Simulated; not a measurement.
# SrTl2: one candidate structure, part 2 of 3

Where does SrTl2 go from the start given, fluorite type (Fm-3m, No. 225)?

DFT PBE, scalar-relativistic, plane waves, PAW. Earlier steps stand in the parts before.

**4. The relaxation (candidate A)**

Contents of input.yaml:

```yaml
crystal:
  lattice:
    - [0.0, 3.8699151112, 3.8699151112]
    - [3.8699151112, 0.0, 3.8699151112]
    - [3.8699151112, 3.8699151112, 0.0]
  atoms:
    - { symbol: Sr, position: [0.0, 0.0, 0.0] }
    - { symbol: Tl, position: [0.25, 0.25, 0.25] }
    - { symbol: Tl, position: [0.75, 0.75, 0.75] }
basis:
  ecutwfc: 420
kpoints:
  mp_grid: { grid: [10, 10, 10] }
hamiltonian:
  xc: pbe
scf:
  occupations: { method: gaussian, width: 0.1 }
output:
  forces: true
  stress: true
  eigenvalues: true
  write_density: true
  write_potential: true
  elf: true
  volumetric_format: npy
relax:
  adjacent_minimum: "off"
  f_tol: 0.01
  max_steps: 80
  cell: { stress_tol: 0.05 }
```

Started as:

```sh
dft run input.yaml --threads 1 --pin off --max-ram 2560MiB --backend cpu --events-out ev --progress --plain --runs-dir out
```

What it wrote:

```text
Warning: RAYON_NUM_THREADS=1 ignored (pool sized by the plan → 1); use --threads N
Engine: dft, x86_64-unknown-linux-gnu
Pseudopotentials: kind: paw
Pseudopotential: Sr, paw, valence charge 10, recommended cutoff 420 eV (normal), Sr.paw
Pseudopotential: Tl, paw, valence charge 13, recommended cutoff 420 eV (normal), Tl.paw
Functional definition: PBE
  parameter kappa = 0.804
  parameter beta = 0.06672455060314922
  exchange = pbe_x(kappa = kappa, mu = beta*pi^2/3)
  correlation = pbe_c(beta = beta)
Crystal: 3 atoms, lattice volume = 115.914 Å³
Basis set: ecut = 420 eV, 2229 PW (Γ), exchange–correlation on 80×80×80 points (8 copies of the dense FFT grid, shifted against one another)
Bands: 22, of which v1, the nominal top of the filled ones, is band 18 counted from 1 (17 counted from 0)
Symmetry: 48 space group operations
Space group: Fm-3m (ITA 225), of the structure as read, at distance tolerance 4.9e-5 Å
k-points: 47 of 1000
Non-local potential: Sr, projectors of the file, l = 0: 3, l = 1: 2, l = 2: 2
Non-local potential: Tl, projectors of the file, l = 0: 2, l = 1: 2, l = 2: 2, l = 3: 1
PAW form: soft (Blöchl's): semilocal exchange-correlation on the pseudo side does not see the compensation charge
PAW one-centre angular grid: Sr, 110 points (default); XC on 64 Gauss nodes
PAW one-centre angular grid: Tl, 590 points (default); XC on 64 Gauss nodes
Initial density: superposition of atomic densities (neutral atoms: chi_scale 0, normalization atom), corrected by the library's trained network
Initial wavefunctions: pseudopotential atomic-orbital guess
Functional: x = pbe(κ = 0.804, μ = 0.2195149727645171), c = pbe(β = 0.06672455060314922)
SCF iter   1: F=—  HF=-26432.476591 eV  |F-HF|=—  |Δ(HF+E_count)|=         —  Δρ=8.56e-4  dr2=6.90e-4  ethr=1.77e-3  ⟨swp⟩=8.4  Hψ=5817  notcnv=0
preconditioner: auto → LDOS  [metal: Δε(μ)=0.025 eV  Ē_g=12.550 eV  σ=0.100 eV  W_gap=0.14  n_scr=14 (ndim 8)  ℏωp=20.1 eV  f_vac=0.037  D(μ)=2.37/eV (n_scr^D=14)  β→1.0]
SCF iter   2: F=—  HF=-26432.480786 eV  |F-HF|=—  |Δ(HF+E_count)|=   4.20e-3  Δρ=2.93e-4  dr2=1.24e-4  ethr=1.92e-6  ⟨swp⟩=3.0  Hψ=2797  notcnv=0
SCF iter   3: F=—  HF=-26432.480945 eV  |F-HF|=—  |Δ(HF+E_count)|=   1.59e-4  Δρ=1.98e-4  dr2=4.98e-5  ethr=3.45e-7  ⟨swp⟩=2.0  Hψ=1839  notcnv=0
SCF iter   4: F=—  HF=-26432.480939 eV  |F-HF|=—  |Δ(HF+E_count)|=   6.46e-6  Δρ=3.20e-5  dr2=1.26e-6  ethr=1.38e-7  ⟨swp⟩=2.0  Hψ=1699  notcnv=0
SCF iter   5: F=—  HF=-26432.480940 eV  |F-HF|=—  |Δ(HF+E_count)|=   1.05e-6  Δρ=7.09e-6  dr2=1.15e-7  ethr=3.51e-9  ⟨swp⟩=2.0  Hψ=1709  notcnv=0
SCF iter   6: F=-26432.480940 eV  HF=-26432.480940 eV  |F-HF|=1.51e-9  |Δ(HF+E_count)|=   4.28e-8  Δρ=2.08e-6  dr2=7.26e-9  ethr=2.78e-10  ⟨swp⟩=10.9  Hψ=8423  notcnv=0
SCF 1 converged in 6 iterations: F = -26432.480940 eV  dr2 = 7.26e-9
relax step   1: F+E_penalty+E_count = -26432.48093964 eV  Δ(F+E_penalty+E_count) = +0.000e0 eV  max|allowed force component| = 9.252e-18 eV/Å  Δτ_max = 0.0000 Å  P = +0.138 GPa  Ω = 115.914 Å³  (6 SCF iters, dr2 threshold 1.00e-7 eV, accepted)
Crystal: 3 atoms, lattice volume = 116.400 Å³
Initial density: handed on by an earlier stage of this run
Initial wavefunctions: those handed on with the density
iter 1 solved again at ethr=1.32e-7 eV; its pass at ethr=3.10e-3 eV (dr2=4.77e-5 eV) is discarded
SCF iter   1: F=—  HF=-26432.481187 eV  |F-HF|=—  |Δ(HF+E_count)|=         —  Δρ=1.31e-4  dr2=5.31e-5  ethr=1.32e-7  ⟨swp⟩=2.0  Hψ=5855  notcnv=0
preconditioner: auto → LDOS  [metal: Δε(μ)=0.023 eV  Ē_g=12.557 eV  σ=0.100 eV  W_gap=0.13  n_scr=14 (ndim 8)  ℏωp=20.1 eV  f_vac=0.030  D(μ)=2.37/eV (n_scr^D=14)  β→1.0]
SCF iter   2: F=—  HF=-26432.481168 eV  |F-HF|=—  |Δ(HF+E_count)|=   1.93e-5  Δρ=9.68e-5  dr2=1.09e-5  ethr=1.32e-7  ⟨swp⟩=2.0  Hψ=1701  notcnv=0
SCF iter   3: F=—  HF=-26432.481165 eV  |F-HF|=—  |Δ(HF+E_count)|=   2.95e-6  Δρ=3.89e-5  dr2=2.79e-6  ethr=3.04e-8  ⟨swp⟩=2.0  Hψ=1698  notcnv=0
SCF iter   4: F=—  HF=-26432.481164 eV  |F-HF|=—  |Δ(HF+E_count)|=   7.99e-7  Δρ=1.45e-5  dr2=5.39e-7  ethr=7.76e-9  ⟨swp⟩=2.7  Hψ=1716  notcnv=0
SCF iter   5: F=-26432.481164 eV  HF=-26432.481164 eV  |F-HF|=2.00e-8  |Δ(HF+E_count)|=   1.99e-7  Δρ=3.06e-6  dr2=2.42e-8  ethr=1.32e-10  ⟨swp⟩=8.6  Hψ=8660  notcnv=0
SCF 2 converged in 5 iterations: F = -26432.481164 eV  dr2 = 2.42e-8
relax step   2: F+E_penalty+E_count = -26432.48116382 eV  Δ(F+E_penalty+E_count) = -2.242e-4 eV  max|allowed force component| = 3.932e-17 eV/Å  Δτ_max = 0.0000 Å  P = +0.056 GPa  Ω = 116.400 Å³  energy of the carried Pulay correction = -6.937e-5 eV  (5 SCF iters, dr2 threshold 4.77e-8 eV, accepted)
Crystal: 3 atoms, lattice volume = 116.732 Å³
Basis set: ecut = 420 eV, 2277 PW (Γ), exchange–correlation on 80×80×80 points (8 copies of the dense FFT grid, shifted against one another)
iter 1 solved again at ethr=6.51e-8 eV; its pass at ethr=3.10e-3 eV (dr2=2.34e-5 eV) is discarded
SCF iter   1: F=—  HF=-26432.481189 eV  |F-HF|=—  |Δ(HF+E_count)|=         —  Δρ=9.14e-5  dr2=2.60e-5  ethr=6.51e-8  ⟨swp⟩=2.0  Hψ=5847  notcnv=0
preconditioner: auto → LDOS  [metal: Δε(μ)=0.023 eV  Ē_g=12.552 eV  σ=0.100 eV  W_gap=0.13  n_scr=14 (ndim 8)  ℏωp=20.0 eV  f_vac=0.030  D(μ)=2.37/eV (n_scr^D=14)  β→1.0]
SCF iter   2: F=—  HF=-26432.481181 eV  |F-HF|=—  |Δ(HF+E_count)|=   8.02e-6  Δρ=6.81e-5  dr2=5.42e-6  ethr=6.51e-8  ⟨swp⟩=2.0  Hψ=1699  notcnv=0
SCF iter   3: F=—  HF=-26432.481175 eV  |F-HF|=—  |Δ(HF+E_count)|=   5.06e-6  Δρ=2.69e-5  dr2=1.36e-6  ethr=1.50e-8  ⟨swp⟩=2.0  Hψ=1698  notcnv=0
SCF iter   4: F=—  HF=-26432.481175 eV  |F-HF|=—  |Δ(HF+E_count)|=   3.89e-7  Δρ=1.01e-5  dr2=2.65e-7  ethr=3.79e-9  ⟨swp⟩=2.7  Hψ=1712  notcnv=0
SCF iter   5: F=—  HF=-26432.481175 eV  |F-HF|=—  |Δ(HF+E_count)|=   9.80e-8  Δρ=2.12e-6  dr2=1.21e-8  ethr=7.35e-10  ⟨swp⟩=2.0  Hψ=1660  notcnv=0
SCF iter   6: F=-26432.481175 eV  HF=-26432.481175 eV  |F-HF|=1.13e-10  |Δ(HF+E_count)|=   3.87e-9  Δρ=2.91e-7  dr2=1.57e-10  ethr=2.17e-11  ⟨swp⟩=8.8  Hψ=7279  notcnv=0
SCF 3 converged in 6 iterations: F = -26432.481175 eV  dr2 = 1.57e-10
relax step   3: F+E_penalty+E_count = -26432.48117496 eV  Δ(F+E_penalty+E_count) = -1.114e-5 eV  max|allowed force component| = 2.621e-17 eV/Å  Δτ_max = 0.0000 Å  P = +0.001 GPa  Ω = 116.732 Å³  energy of the carried Pulay correction = -1.165e-4 eV  (6 SCF iters, dr2 threshold 7.80e-9 eV, accepted)
Initial wavefunctions: pseudopotential atomic-orbital guess (no wavefunctions were taken with the density)
iter 1 solved again at ethr=1.18e-7 eV; its pass at ethr=3.10e-3 eV (dr2=4.23e-5 eV) is discarded
SCF iter   1: F=—  HF=-26432.481295 eV  |F-HF|=—  |Δ(HF+E_count)|=         —  Δρ=9.69e-6  dr2=1.90e-8  ethr=1.18e-7  ⟨swp⟩=4.3  Hψ=9411  notcnv=0
preconditioner: auto → LDOS  [metal: Δε(μ)=0.022 eV  Ē_g=12.549 eV  σ=0.100 eV  W_gap=0.13  n_scr=14 (ndim 8)  ℏωp=20.0 eV  f_vac=0.030  D(μ)=2.37/eV (n_scr^D=14)  β→1.0]
SCF iter   2: F=—  HF=-26432.481292 eV  |F-HF|=—  |Δ(HF+E_count)|=   2.96e-6  Δρ=3.17e-6  dr2=9.58e-9  ethr=5.27e-11  ⟨swp⟩=3.3  Hψ=2666  notcnv=0
SCF iter   3: F=—  HF=-26432.481292 eV  |F-HF|=—  |Δ(HF+E_count)|=   4.92e-9  Δρ=6.15e-7  dr2=2.18e-10  ethr=2.66e-11  ⟨swp⟩=2.0  Hψ=1693  notcnv=0
SCF iter   4: F=-26432.481292 eV  HF=-26432.481292 eV  |F-HF|=1.46e-11  |Δ(HF+E_count)|=  9.39e-10  Δρ=9.22e-8  dr2=3.54e-12  ethr=1.00e-12  ⟨swp⟩=9.1  Hψ=6659  notcnv=0
SCF 4 converged in 4 iterations: F = -26432.481292 eV  dr2 = 3.54e-12
relax step   4: F+E_penalty+E_count = -26432.48129200 eV  Δ(F+E_penalty+E_count) = -1.170e-4 eV  max|allowed force component| = 3.392e-17 eV/Å  Δτ_max = 0.0000 Å  P = +0.000 GPa  Ω = 116.732 Å³  stress off target by 4.86e-4 GPa  SCF on the basis re-selected at this cell (its energy is not comparable with the rows above)  (4 SCF iters)
basis re-selected at this cell: Δ(F+E_penalty+E_count) = -1.170e-4 eV, ΔP = -0.000 GPa vs the last step (what re-selecting the basis moved, of the pressure what is left beyond the Pulay correction that the steps carried, after the strain that the cell walked since its last selection, with what the two solves' SCF thresholds leave and, on support functions, any second-order correction that the steps lacked; it is no measure of the basis error at this ecutwfc). This SCF's stress stands 4.86e-4 GPa from its target on what of the cell is left free (relax.cell.stress_tol is 5.00e-2 GPa) and its largest allowed force component is 3.39e-17 eV/Å (relax.f_tol is 1.00e-2 eV/Å): within both
SCF converged after 4 iterations
Free energy (F): -26432.481292 eV
Harris-Foulkes:  -26432.481292 eV  (|F-HF|=1.46e-11)
Internal energy: -26432.469417 eV  (E = F + TS)
E sigma→0 (E₀):  -26432.475355 eV
Entropy (-TS):   -0.011875 eV (-3.958 meV/atom)
Fermi energy:    6.779491 eV
--- Per-component energies (eV) ---
  E_band       = -189.826355
  E_kinetic    = 910.833597
  E_local      = -2954.710947  (includes V_loc(G=0)·N_el)
  E_nonlocal   = 835.492307
  E_hartree    = 1024.697373
  E_xc         = -632.933445
  E_vxc        = -444.026896  (∫ρ·V_xc dr)
  E_paw        = -23023.333827  (= ΣΔE_a)
  E_vpaw       = -586.809268  (= ΣTr[D̂ρ^β])
  E_aug_tail   = 0.000066  (compensation charges beyond the density's cutoff)
  E_ewald      = -2592.514541
  E_smearing   = -0.011875  (= −TS)
  E_closure    = 0.000000  (closes the sum)
  Σ components = -26432.481292   (vs F -26432.481292, Δ=0.00e0)
--- Forces (eV/Å), atoms counted from 1 ---
  atom   1  Sr    -0.00000000     0.00000000     0.00000000
  atom   2  Tl    -0.00000000     0.00000000     0.00000000
  atom   3  Tl     0.00000000    -0.00000000    -0.00000000
  max |Σ_I F_I| component: 2.31e-18 eV/Å
--- Stress (GPa, compression-positive) ---
        0.000486       0.000000      -0.000000
        0.000000       0.000486      -0.000000
       -0.000000      -0.000000       0.000486
  P = ⅓ Tr σ = 0.0005 GPa (0.005 kbar)
--- Band table (eV; the first three rows and the last of 47) ---
  k-point 0: bands = ["-29.0083", "-11.0718", "-11.0718", "-11.0718", "-4.7808", "-4.7808", "-4.6798", "-4.6798", "-4.6798", "-4.5895", "-4.5895", "-4.5895", "-4.4632", "-4.4632", "-0.9088", "2.6431", "6.3401", "6.3401", "6.3401", "9.9556", "9.9556", "10.5874"]
  k-point 1: bands = ["-29.0082", "-11.0735", "-11.0719", "-11.0719", "-4.7732", "-4.7732", "-4.6840", "-4.6782", "-4.6782", "-4.5916", "-4.5916", "-4.5890", "-4.4714", "-4.4714", "-0.8344", "2.4740", "6.3960", "6.3960", "6.5656", "9.5672", "9.5672", "10.0568"]
  k-point 2: bands = ["-29.0081", "-11.0777", "-11.0719", "-11.0719", "-4.7510", "-4.7510", "-4.6907", "-4.6737", "-4.6737", "-4.5978", "-4.5978", "-4.5924", "-4.4950", "-4.4950", "-0.6195", "2.0750", "6.5513", "6.5513", "7.0739", "9.0679", "9.0679", "9.1689"]
  k-point 46: bands = ["-29.0076", "-11.0857", "-11.0797", "-11.0731", "-4.7242", "-4.7043", "-4.7012", "-4.6636", "-4.6437", "-4.6359", "-4.6292", "-4.6029", "-4.5588", "-4.5204", "0.7897", "1.0004", "5.0321", "5.6168", "7.4831", "8.3878", "9.4446", "10.0300"]
--- Relaxed structure (3 steps of the walk, 3 accepted, 1 SCFs on fresh bases) ---
  F+E_penalty+E_count = -26432.48129200 eV   max|allowed force component| = 3.392e-17 eV/Å   (the final SCF, on the basis selected at the relaxed cell)
  cell:  # Å, volume = 116.7322 Å³
    - [2.643224242064588e-34, 3.879003908729019, 3.879003908729019]
    - [3.879003908729019, -1.0381820517024768e-33, 3.879003908729019]
    - [3.879003908729019, 3.879003908729019, -1.74198031374618e-33]
  atoms:
    - { symbol: Sr, position: [-8.938138060502318e-35, 7.659409754118227e-35, 1.1573355178388454e-34] }
    - { symbol: Tl, position: [0.25, 0.25, 0.25] }
    - { symbol: Tl, position: [0.75, 0.75, 0.75] }
```

Wall time 34 s (1 thread of Intel Xeon Platinum 8259CL at 2.50GHz (Skylake/Cascade Lake), shared host); peak memory 0.51 GiB.

Step by step:

| step | E - E(step 1) (eV/cell) | largest force component (eV/Å) | pressure (GPa) | volume (Å³) |
| --- | --- | --- | --- | --- |
| 1 | 0.0000 | 0.0000 | 0.14 | 115.91 |
| 2 | -0.0002 | 0.0000 | 0.06 | 116.40 |
| 3 | -0.0002 | 0.0000 | 0.00 | 116.73 |
| 4 | -0.0004 | 0.0000 | 0.00 | 116.73 |

Step 1 is the start. Step 4 repeats the geometry before it on a plane-wave basis chosen anew for that cell, so its energy need not be comparable with the rows above.

Lengths and angles in the start's conventional setting:

|  | before | after | change |
| --- | --- | --- | --- |
| a (Å) | 7.740 | 7.758 | +0.2 % |
| b (Å) | 7.740 | 7.758 | +0.2 % |
| c (Å) | 7.740 | 7.758 | +0.2 % |
| volume (Å³/atom) | 38.64 | 38.91 | +0.7 % |
| shortest distance (Å) | 3.351 | 3.359 | +0.2 % |
| space group (0.01 Å) | Fm-3m | Fm-3m | same |

Forces and stress were held to the start's 48 operations: a distortion of lower symmetry was not tested.

The maps below are laid out on this run's own conventional cell (a, b, c = 7.758, 7.758, 7.758 Å).

Density in a lattice plane of the grid's cell (edges 7.76 and 7.76 Å, at 0.250 of the third edge), which holds Tl.

Ten even steps from ' ' (0.03 e/Å³) to '@' (9.12 e/Å³):
```
                                                
                                                
          ......                  ......        
        ..==++==..              ..==++==..      
        ::**@@**::              ::**@@**::      
        ..==++==..              ..==++==..      
          ......                  ......        
                                                
                                                
                                                
                                                
                                                
          ......                  ......        
        ..==++==..              ..==++==..      
        ::**@@**::              ::**@@**::      
        ..==++==..              ..==++==..      
          ......                  ......        
                                                
                                                
                                                
```
Columns run along the first of these edges and rows up along the second, over one cell in 24 and 20 even steps from the bottom left corner. Atoms in the plane (fractional): Tl at (0.25, 0.25), Tl at (0.75, 0.75), Tl at (0.25, 0.75), Tl at (0.75, 0.25).

ELF in the same plane.

Values, 12 rows by 12 columns:
```
0.13 0.24 0.34 0.34 0.34 0.24 0.13 0.24 0.34 0.34 0.34 0.24
0.25 0.34 0.40 0.26 0.40 0.34 0.25 0.34 0.40 0.26 0.40 0.34
0.28 0.34 0.26 0.05 0.26 0.34 0.28 0.34 0.26 0.05 0.26 0.34
0.25 0.34 0.40 0.26 0.40 0.34 0.25 0.34 0.40 0.26 0.40 0.34
0.13 0.24 0.34 0.34 0.34 0.24 0.13 0.24 0.34 0.34 0.34 0.24
0.06 0.13 0.25 0.28 0.25 0.13 0.06 0.13 0.25 0.28 0.25 0.13
0.13 0.24 0.34 0.34 0.34 0.24 0.13 0.24 0.34 0.34 0.34 0.24
0.25 0.34 0.40 0.26 0.40 0.34 0.25 0.34 0.40 0.26 0.40 0.34
0.28 0.34 0.26 0.05 0.26 0.34 0.28 0.34 0.26 0.05 0.26 0.34
0.25 0.34 0.40 0.26 0.40 0.34 0.25 0.34 0.40 0.26 0.40 0.34
0.13 0.24 0.34 0.34 0.34 0.24 0.13 0.24 0.34 0.34 0.34 0.24
0.06 0.13 0.25 0.28 0.25 0.13 0.06 0.13 0.25 0.28 0.25 0.13
```
Columns run along the first of these edges and rows up along the second, over one cell in 12 and 12 even steps from the bottom left corner. Atoms in the plane (fractional): Tl at (0.25, 0.25), Tl at (0.75, 0.75), Tl at (0.25, 0.75), Tl at (0.75, 0.25).

Both are smooth fields of the valence electrons: close to the nuclei they are not physical.

**5. Reference for the rattle test (candidate A)**

Contents of input.yaml:

```yaml
crystal:
  lattice:
    - [-3.8790039087, 0.0, -3.8790039087]
    - [-3.8790039087, -3.8790039087, 0.0]
    - [-7.7580078175, 3.8790039087, 3.8790039087]
  atoms:
    - { symbol: Sr, position: [0.5, 0.5, 0.5] }
    - { symbol: Sr, position: [1.0, 1.0, 1.0] }
    - { symbol: Tl, position: [0.625, 0.625, 0.125] }
    - { symbol: Tl, position: [0.125, 0.125, 0.625] }
    - { symbol: Tl, position: [0.875, 0.875, 0.375] }
    - { symbol: Tl, position: [0.375, 0.375, 0.875] }
basis:
  ecutwfc: 420
kpoints:
  mp_grid: { grid: [6, 6, 6] }
hamiltonian:
  xc: pbe
scf:
  occupations: { method: gaussian, width: 0.1 }
output:
  forces: true
  stress: true
  eigenvalues: true
```

Started as:

```sh
dft run input.yaml --threads 1 --pin off --max-ram 2560MiB --backend cpu --events-out ev --progress --plain --runs-dir out
```

What it wrote, shortened:

```text
Warning: RAYON_NUM_THREADS=1 ignored (pool sized by the plan → 1); use --threads N
[...]
[... 4 set-up lines as earlier in the session ...]
[...]
Crystal: 6 atoms, lattice volume = 233.464 Å³
[...]
  atom   3  Tl    -0.00122634     0.00122634     0.00122634
  atom   4  Tl    -0.00122634     0.00122634     0.00122634
  atom   5  Tl     0.00122634    -0.00122634    -0.00122634
  atom   6  Tl     0.00122634    -0.00122634    -0.00122634
[...]
--- Stress (GPa, compression-positive) ---
        0.075182       0.024941       0.024941
        0.024941       0.075182      -0.024941
        0.024941      -0.024941       0.075182
  P = ⅓ Tr σ = 0.0752 GPa (0.752 kbar)
--- Band table (eV; the first three rows and the last of 32) ---
[...]
```

Run time: 27 s. Hardware: 1 thread of Intel Xeon Platinum 8259CL at 2.50GHz (Skylake/Cascade Lake), shared host; peak memory 0.6 GiB.

The cell is 2 times the relaxed one, so that distortions of longer period can show.

[end of part 2 of 3]
